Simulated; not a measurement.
# TiH2: a trial structure relaxed


Method: DFT PBE, scalar-relativistic, plane waves, PAW.

## (1) The starting structure

It takes space group P3_221 (No. 154, trigonal). Conventional cell: a = 4.226 Å, b = 4.226 Å, c = 4.649 Å, α = 90.00°, β = 90.00°, γ = 120.00°. Ti (site symmetry 2) is surrounded by 2 H at 1.12 Å. H (site symmetry 1) has 1 Ti at 1.12 Å as nearest neighbours.

As a file:

```cif
data_structure
_symmetry_space_group_name_H-M 'P 1'
_symmetry_Int_Tables_number 1
_cell_length_a 4.2261
_cell_length_b 4.2261
_cell_length_c 4.6489
_cell_angle_alpha 90.000
_cell_angle_beta 90.000
_cell_angle_gamma 120.000
_cell_volume 71.91
loop_
_atom_site_label
_atom_site_type_symbol
_atom_site_fract_x
_atom_site_fract_y
_atom_site_fract_z
_atom_site_occupancy
Ti1 Ti 0.46870 0.00000 0.66667 1
Ti2 Ti 0.00000 0.46870 0.33333 1
Ti3 Ti 0.53130 0.53130 0.00000 1
H1 H 0.41690 0.26590 0.11960 1
H2 H 0.73410 0.15100 0.78627 1
H3 H 0.84900 0.58310 0.45293 1
H4 H 0.26590 0.41690 0.88040 1
H5 H 0.15100 0.73410 0.21373 1
H6 H 0.58310 0.84900 0.54707 1
```

## (2) A first look at the start

The input, input.yaml:

```yaml
crystal:
  lattice:
    - [4.2260817963, 0.0, 0.0]
    - [-2.1130408981, 3.659894194, 0.0]
    - [0.0, 0.0, 4.6489349415]
  atoms:
    - { symbol: Ti, position: [0.4687, 0.0, 0.6666666667] }
    - { symbol: Ti, position: [0.0, 0.4687, 0.3333333333] }
    - { symbol: Ti, position: [0.5313, 0.5313, 0.0] }
    - { symbol: H, position: [0.4169, 0.2659, 0.1196] }
    - { symbol: H, position: [0.7341, 0.151, 0.7862666667] }
    - { symbol: H, position: [0.849, 0.5831, 0.4529333333] }
    - { symbol: H, position: [0.2659, 0.4169, 0.8804] }
    - { symbol: H, position: [0.151, 0.7341, 0.2137333333] }
    - { symbol: H, position: [0.5831, 0.849, 0.5470666667] }
basis:
  ecutwfc: 420
kpoints:
  mp_grid: { grid: [6, 6, 4] }
hamiltonian:
  xc: pbe
scf:
  occupations: { method: gaussian, width: 0.1 }
  lower_state_search: "off"
output:
  forces: true
  stress: true
  eigenvalues: true
```

The run is started by

```bash
dft run input.yaml --threads 1 --pin off --max-ram 2560MiB --backend cpu --events-out ev --progress --plain --runs-dir out
```

Log, shortened:

```text
[...]
SCF converged after 8 iterations
Free energy (F): -7562.609434 eV
[...]
E sigma→0 (E₀):  -7562.591658 eV
Entropy (-TS):   -0.035553 eV (-3.950 meV/atom)
Fermi energy:    9.868003 eV
[...]
--- Forces (eV/Å), atoms counted from 1 ---
  atom   1  Ti   -27.80860995     0.00000000    -0.00000000
  atom   2  Ti    13.90430498   -24.08296266     0.00000000
  atom   3  Ti    13.90430498    24.08296266    -0.00000000
  atom   4  H      1.78958544   -16.63835487     9.45452065
  atom   5  H     13.51444527     9.86900388     9.45452065
  atom   6  H    -15.30403071     6.76935098     9.45452065
  atom   7  H    -15.30403071    -6.76935098    -9.45452065
  atom   8  H      1.78958544    16.63835487    -9.45452065
[...]
--- Stress (GPa, compression-positive) ---
      109.961487       0.000000       0.000000
        0.000000     109.961487      -0.000000
        0.000000      -0.000000      65.721686
  P = ⅓ Tr σ = 95.2149 GPa (952.149 kbar)
--- Band table (eV; the first three rows and the last of 24) ---
[...]
```

Run time: 2.4 s. Hardware: 1 thread of Intel Xeon 6975P-C (Granite Rapids), shared host; peak memory 0.37 GiB.

Read-out: pressure 95.2 GPa, largest force 27.81 eV/Å, gap on this mesh none (metal). Stress or forces are large, so a loose relaxation on a coarse mesh comes first.

[end of part 1 of 4]
